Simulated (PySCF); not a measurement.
**Changing the system itself: InS**

One physical setting of the base script is moved in each run, with the edits that it forces.

Method: each script names its method and basis; program: PySCF 2.14.0.

2 further runs of the same task are left out: 1 for a known fault of the program, 1 that didn't finish.

### Step 1. The starting structure

InS: 2 atoms, charge 0, spin multiplicity 2.

Bond lengths: In1–S2 2.375 Å.

### Step 2. The base run

Contents of input.py:

```python
from pyscf import gto, scf

mol = gto.M(
    atom='In 0 0 0; S 0 0 2.375',
    basis='lanl2dz',
    ecp={'In': 'lanl2dz', 'S': 'lanl2dz'},
    charge=0,
    spin=1,
    verbose=4,
)
mf = scf.ROHF(mol)
mf.kernel()
mf.mulliken_pop()
mf.dip_moment()
print('orbital energies (hartree):', mf.mo_energy[..., max(0, mol.nelec[1]-3):mol.nelec[0]+3].round(4))
```

Started as:

```
OMP_NUM_THREADS=1 python input.py
```

The log of this run is left out.

In short: E(SCF) = -11.697941 Eh, 11 cycles, μ = 4.99 D.

The bond length is a typed value, not an optimised one.

### Step 3. Electric field 0.001 a.u.

Variant 1 changes electric field: none → 0.001 a.u.

input.py: that of step 2 with these lines changed.

```diff
@@ -11,2 +11,7 @@
 mf = scf.ROHF(mol)
+field = 0.001  # electric field along z, atomic units
+h = mf.get_hcore() + field*mol.intor('int1e_r')[2]
+mf.get_hcore = lambda *args: h
+e_nuc = mol.energy_nuc() - field*mol.atom_charges() @ mol.atom_coords()[:, 2]
+mf.energy_nuc = lambda *args: e_nuc
 mf.kernel()
```

Started as:

```
OMP_NUM_THREADS=1 python input.py
```

The log of the run (excerpt; [...] marks lines left out):

```text
[lines on the frontier levels of each cycle are left out]
PySCF version 2.14.0

[INPUT] verbose = 4
[INPUT] num. atoms = 2
[INPUT] num. electrons = 9
[INPUT] charge = 0
[INPUT] spin (= nelec alpha-beta = 2S) = 1
[INPUT] symmetry False subgroup None
[INPUT] Mole.unit = angstrom
[INPUT] Symbol           X                Y                Z      unit          X                Y                Z       unit  Magmom
[INPUT]  1 In     0.000000000000   0.000000000000   0.000000000000 AA    0.000000000000   0.000000000000   0.000000000000 Bohr   0.0
[INPUT]  2 S      0.000000000000   0.000000000000   2.375000000000 AA    0.000000000000   0.000000000000   4.488099545842 Bohr   0.0

nuclear repulsion = 4.01060623013053
number of shells = 8
number of NR pGTOs = 24
number of NR cGTOs = 16
basis = lanl2dz
ecp = {'In': 'lanl2dz', 'S': 'lanl2dz'}

******** <class 'pyscf.scf.rohf.ROHF'> ********
method = ROHF
initial guess = minao
damping factor = 0
level_shift factor = 0
DIIS = <class 'pyscf.scf.diis.CDIIS'>
diis_start_cycle = 1
diis_space = 8
diis_damp = 0
SCF conv_tol = 1e-09
SCF conv_tol_grad = None
SCF max_cycles = 50
direct_scf = True
direct_scf_tol = 1e-13
num. doubly occ = 4  num. singly occ = 1
Set gradient conv threshold to 3.16228e-05
init E= -1.31021329191534
cycle= 1 E= -11.6485811988499  delta_E= -10.3  |g|= 0.378  |ddm|= 2.68
cycle= 2 E= -11.6830950940374  delta_E= -0.0345  |g|= 0.124  |ddm|= 0.453
cycle= 3 E= -11.6901234465729  delta_E= -0.00703  |g|= 0.0819  |ddm|= 0.228
cycle= 4 E= -11.6945179646055  delta_E= -0.00439  |g|= 0.0121  |ddm|= 0.085
cycle= 5 E= -11.6953451873351  delta_E= -0.000827  |g|= 0.00963  |ddm|= 0.0554
cycle= 6 E= -11.6958459558356  delta_E= -0.000501  |g|= 0.00467  |ddm|= 0.055
cycle= 7 E= -11.6960176337647  delta_E= -0.000172  |g|= 0.000772  |ddm|= 0.0518
cycle= 8 E= -11.6960178986268  delta_E= -2.65e-07  |g|= 0.000307  |ddm|= 0.00262
cycle= 9 E= -11.6960186710687  delta_E= -7.72e-07  |g|= 2.41e-05  |ddm|= 0.00347
cycle= 10 E= -11.6960186723802  delta_E= -1.31e-09  |g|= 5.1e-06  |ddm|= 7.59e-05
cycle= 11 E= -11.6960186725407  delta_E= -1.6e-10  |g|= 1.48e-06  |ddm|= 3.91e-05
Extra cycle  E= -11.6960186725477  delta_E= -6.97e-12  |g|= 1.23e-06  |ddm|= 5.11e-06
converged SCF energy = -11.6960186725477
 ** Mulliken pop  **
pop of  0 In 5s           0.38688
pop of  0 In 6s           1.46242
pop of  0 In 5px          0.08880
pop of  0 In 5py          0.08880
pop of  0 In 5pz          0.24795
pop of  0 In 6px          0.06504
pop of  0 In 6py          0.06504
pop of  0 In 6pz          0.05609
pop of  1 S 3s            1.03468
pop of  1 S 4s            0.89959
pop of  1 S 3px           0.83037
pop of  1 S 3py           0.83037
pop of  1 S 3pz           0.47094
pop of  1 S 4px           1.01580
pop of  1 S 4py           1.01580
pop of  1 S 4pz           0.44144
 ** Mulliken atomic charges  **
charge of    0In =      0.53899
charge of    1S =     -0.53899
Dipole moment(X, Y, Z, Debye):  0.00000, -0.00000, -4.77735
orbital energies (hartree): [-0.4271 -0.3383 -0.3383 -0.1944  0.0184  0.0184  0.1009]
```

Run time: 0.44 s. Hardware: 1 thread of Intel Xeon 6975P-C, shared host.

This run: E(SCF) = -11.696019 Eh (+0.0523 eV from the base), 11 cycles, μ = 4.78 D.

### Step 4. Bond 2.66 Å

Variant 2 changes bond length: 2.375 Å → 2.66 Å.

input.py: that of step 2 with these lines changed.

```diff
@@ -3,3 +3,3 @@
 mol = gto.M(
-    atom='In 0 0 0; S 0 0 2.375',
+    atom='In 0 0 0; S 0 0 2.66',
     basis='lanl2dz',
```

Started as:

```
OMP_NUM_THREADS=1 python input.py
```

The log of the run:

```text
PySCF version 2.14.0

[INPUT] verbose = 4
[INPUT] num. atoms = 2
[INPUT] num. electrons = 9
[INPUT] charge = 0
[INPUT] spin (= nelec alpha-beta = 2S) = 1
[INPUT] symmetry False subgroup None
[INPUT] Mole.unit = angstrom
[INPUT] Symbol           X                Y                Z      unit          X                Y                Z       unit  Magmom
[INPUT]  1 In     0.000000000000   0.000000000000   0.000000000000 AA    0.000000000000   0.000000000000   0.000000000000 Bohr   0.0
[INPUT]  2 S      0.000000000000   0.000000000000   2.660000000000 AA    0.000000000000   0.000000000000   5.026671491343 Bohr   0.0

nuclear repulsion = 3.5808984197594
number of shells = 8
number of NR pGTOs = 24
number of NR cGTOs = 16
basis = lanl2dz
ecp = {'In': 'lanl2dz', 'S': 'lanl2dz'}

******** <class 'pyscf.scf.rohf.ROHF'> ********
method = ROHF
initial guess = minao
damping factor = 0
level_shift factor = 0
DIIS = <class 'pyscf.scf.diis.CDIIS'>
diis_start_cycle = 1
diis_space = 8
diis_damp = 0
SCF conv_tol = 1e-09
SCF conv_tol_grad = None
SCF max_cycles = 50
direct_scf = True
direct_scf_tol = 1e-13
num. doubly occ = 4  num. singly occ = 1
Set gradient conv threshold to 3.16228e-05
init E= -1.2775972959803
  HOMO = -0.00906951164488257  LUMO = 0.0856370570575848  gap/eV = 2.57710
cycle= 1 E= -11.6561716931164  delta_E= -10.4  |g|= 0.361  |ddm|=  2.7
  HOMO = -0.222550344545316  LUMO = -0.00825569393057415  gap/eV = 5.83125
cycle= 2 E= -11.6891970979182  delta_E= -0.033  |g|= 0.0611  |ddm|= 0.377
  HOMO = -0.169061444153334  LUMO = 0.000427406541158752  gap/eV = 4.61203
cycle= 3 E= -11.6926905659728  delta_E= -0.00349  |g|= 0.0403  |ddm|= 0.131
  HOMO = -0.183759393614477  LUMO = 0.00398634500406242  gap/eV = 5.10882
cycle= 4 E= -11.6941371752074  delta_E= -0.00145  |g|= 0.00938  |ddm|= 0.0528
  HOMO = -0.181800535536125  LUMO = 0.00346769246902879  gap/eV = 5.04141
cycle= 5 E= -11.6944838391533  delta_E= -0.000347  |g|= 0.00277  |ddm|= 0.0408
  HOMO = -0.182321020092017  LUMO = 0.00342187527302849  gap/eV = 5.05432
cycle= 6 E= -11.6944998343251  delta_E= -1.6e-05  |g|= 0.000549  |ddm|= 0.00762
  HOMO = -0.182268049322955  LUMO = 0.00336872031076885  gap/eV = 5.05143
cycle= 7 E= -11.6945003579555  delta_E= -5.24e-07  |g|= 0.000124  |ddm|= 0.00122
  HOMO = -0.182309585401689  LUMO = 0.00338870033671144  gap/eV = 5.05311
cycle= 8 E= -11.6945003942017  delta_E= -3.62e-08  |g|= 2.51e-05  |ddm|= 0.000394
  HOMO = -0.182306472232745  LUMO = 0.00338666800701611  gap/eV = 5.05297
cycle= 9 E= -11.6945003957364  delta_E= -1.53e-09  |g|= 6.78e-06  |ddm|= 7.94e-05
  HOMO = -0.182304604891052  LUMO = 0.00338768177138794  gap/eV = 5.05294
cycle= 10 E= -11.6945003959231  delta_E= -1.87e-10  |g|= 1.03e-06  |ddm|= 3.68e-05
  HOMO = -0.182304694726195  LUMO = 0.00338746632250449  gap/eV = 5.05294
Extra cycle  E= -11.6945003959243  delta_E= -1.18e-12  |g|= 3.92e-07  |ddm|= 1.67e-06
converged SCF energy = -11.6945003959243
 ** Mulliken pop  **
pop of  0 In 5s           0.39786
pop of  0 In 6s           1.53783
pop of  0 In 5px          0.05356
pop of  0 In 5py          0.05356
pop of  0 In 5pz          0.17798
pop of  0 In 6px          0.06555
pop of  0 In 6py          0.06555
pop of  0 In 6pz          0.05080
pop of  1 S 3s            1.03219
pop of  1 S 4s            0.92117
pop of  1 S 3px           0.83259
pop of  1 S 3py           0.83259
pop of  1 S 3pz           0.42949
pop of  1 S 4px           1.04829
pop of  1 S 4py           1.04829
pop of  1 S 4pz           0.45268
 ** Mulliken atomic charges  **
charge of    0In =      0.59729
charge of    1S =     -0.59729
Dipole moment(X, Y, Z, Debye): -0.00000,  0.00000, -6.24916
orbital energies (hartree): [-0.4313 -0.3173 -0.3173 -0.1823  0.0034  0.0034  0.0797]
```

Wall time 0.46 s (1 thread of Intel Xeon 6975P-C, shared host).

This run: E(SCF) = -11.694500 Eh (+0.0936 eV from the base), 10 cycles, μ = 6.25 D.

### Step 5. Sextet

Variant 3 changes spin (2S): 1 → 5.

input.py: that of step 2 with these lines changed.

```diff
@@ -7,3 +7,3 @@
     charge=0,
-    spin=1,
+    spin=5,
     verbose=4,
```

Started as:

```
OMP_NUM_THREADS=1 python input.py
```

The log of the run:

```text
PySCF version 2.14.0

[INPUT] verbose = 4
[INPUT] num. atoms = 2
[INPUT] num. electrons = 9
[INPUT] charge = 0
[INPUT] spin (= nelec alpha-beta = 2S) = 5
[INPUT] symmetry False subgroup None
[INPUT] Mole.unit = angstrom
[INPUT] Symbol           X                Y                Z      unit          X                Y                Z       unit  Magmom
[INPUT]  1 In     0.000000000000   0.000000000000   0.000000000000 AA    0.000000000000   0.000000000000   0.000000000000 Bohr   0.0
[INPUT]  2 S      0.000000000000   0.000000000000   2.375000000000 AA    0.000000000000   0.000000000000   4.488099545842 Bohr   0.0

nuclear repulsion = 4.01060623013053
number of shells = 8
number of NR pGTOs = 24
number of NR cGTOs = 16
basis = lanl2dz
ecp = {'In': 'lanl2dz', 'S': 'lanl2dz'}

******** <class 'pyscf.scf.rohf.ROHF'> ********
method = ROHF
initial guess = minao
damping factor = 0
level_shift factor = 0
DIIS = <class 'pyscf.scf.diis.CDIIS'>
diis_start_cycle = 1
diis_space = 8
diis_damp = 0
SCF conv_tol = 1e-09
SCF conv_tol_grad = None
SCF max_cycles = 50
direct_scf = True
direct_scf_tol = 1e-13
num. doubly occ = 2  num. singly occ = 5
Set gradient conv threshold to 3.16228e-05
init E= -1.31021329191534
  HOMO = 0.0932384618905651  LUMO = 0.151602090667231  gap/eV = 1.58816
cycle= 1 E= -11.2058341829691  delta_E= -9.9  |g|= 0.54  |ddm|= 3.08
  HOMO = -0.0674393437347382  LUMO = 0.0729113826795076  gap/eV = 3.81914
cycle= 2 E= -11.4956926588503  delta_E= -0.29  |g|= 0.212  |ddm|= 1.41
  HOMO = -0.062996337157712  LUMO = 0.0813666980875147  gap/eV = 3.92832
cycle= 3 E= -11.5293976751793  delta_E= -0.0337  |g|= 0.0401  |ddm|= 0.376
  HOMO = -0.0404915973916522  LUMO = 0.0955421839148387  gap/eV = 3.70167
cycle= 4 E= -11.5331074821659  delta_E= -0.00371  |g|= 0.00838  |ddm|= 0.152
  HOMO = -0.0382322738227901  LUMO = 0.0964304160098576  gap/eV = 3.66436
cycle= 5 E= -11.533230621531  delta_E= -0.000123  |g|= 0.000988  |ddm|= 0.026
  HOMO = -0.0388212915573628  LUMO = 0.0962579806519773  gap/eV = 3.67569
cycle= 6 E= -11.5332319889287  delta_E= -1.37e-06  |g|= 0.000187  |ddm|= 0.00326
  HOMO = -0.0386460941760369  LUMO = 0.0963383729520991  gap/eV = 3.67311
cycle= 7 E= -11.533232024426  delta_E= -3.55e-08  |g|= 2.49e-05  |ddm|= 0.000349
  HOMO = -0.0386639291094595  LUMO = 0.0963326697795294  gap/eV = 3.67344
cycle= 8 E= -11.5332320250088  delta_E= -5.83e-10  |g|= 4.23e-06  |ddm|= 6.21e-05
  HOMO = -0.0386609139248595  LUMO = 0.0963336385092378  gap/eV = 3.67339
Extra cycle  E= -11.5332320250283  delta_E= -1.95e-11  |g|= 1.26e-06  |ddm|= 1e-05
converged SCF energy = -11.5332320250283
 ** Mulliken pop  **
pop of  0 In 5s           0.23831
pop of  0 In 6s           0.86788
pop of  0 In 5px          0.55159
pop of  0 In 5py          0.55159
pop of  0 In 5pz          0.16855
pop of  0 In 6px          0.45487
pop of  0 In 6py          0.45487
pop of  0 In 6pz         -0.02375
pop of  1 S 3s            1.06523
pop of  1 S 4s            0.91272
pop of  1 S 3px           0.57793
pop of  1 S 3py           0.57793
pop of  1 S 3pz           0.96189
pop of  1 S 4px           0.41562
pop of  1 S 4py           0.41562
pop of  1 S 4pz           0.80917
 ** Mulliken atomic charges  **
charge of    0In =     -0.26389
charge of    1S =      0.26389
Dipole moment(X, Y, Z, Debye): -0.00000,  0.00000,  3.51514
orbital energies (hartree): [-0.9867 -0.541  -0.3195 -0.3195 -0.2078 -0.0387 -0.0387  0.0963  0.2755
  0.2755]
```

Wall time 0.44 s (1 thread of Intel Xeon 6975P-C, shared host).

Outcome: E(SCF) = -11.533232 Eh (+4.4820 eV from the base), 8 cycles, μ = 3.52 D (reversed against the base).

This is not the lowest spin state: the same input with spin=1 ends 4.48 eV lower.

### Step 6. Side by side

```
                      run  E(SCF) (hartree)  from base (eV)  cycles  SCF dipole (D)
                     base        -11.697941               0      11            4.99
electric field 0.001 a.u.        -11.696019         +0.0523      11            4.78
              bond 2.66 Å        -11.694500         +0.0936      10            6.25
                   sextet        -11.533232         +4.4820       8            3.52
```

In words: The largest comparable shift of the SCF energy, +4.482 eV, comes with the run “sextet”. The sextet solution found lies 4.48 eV above the base doublet at this geometry and level.
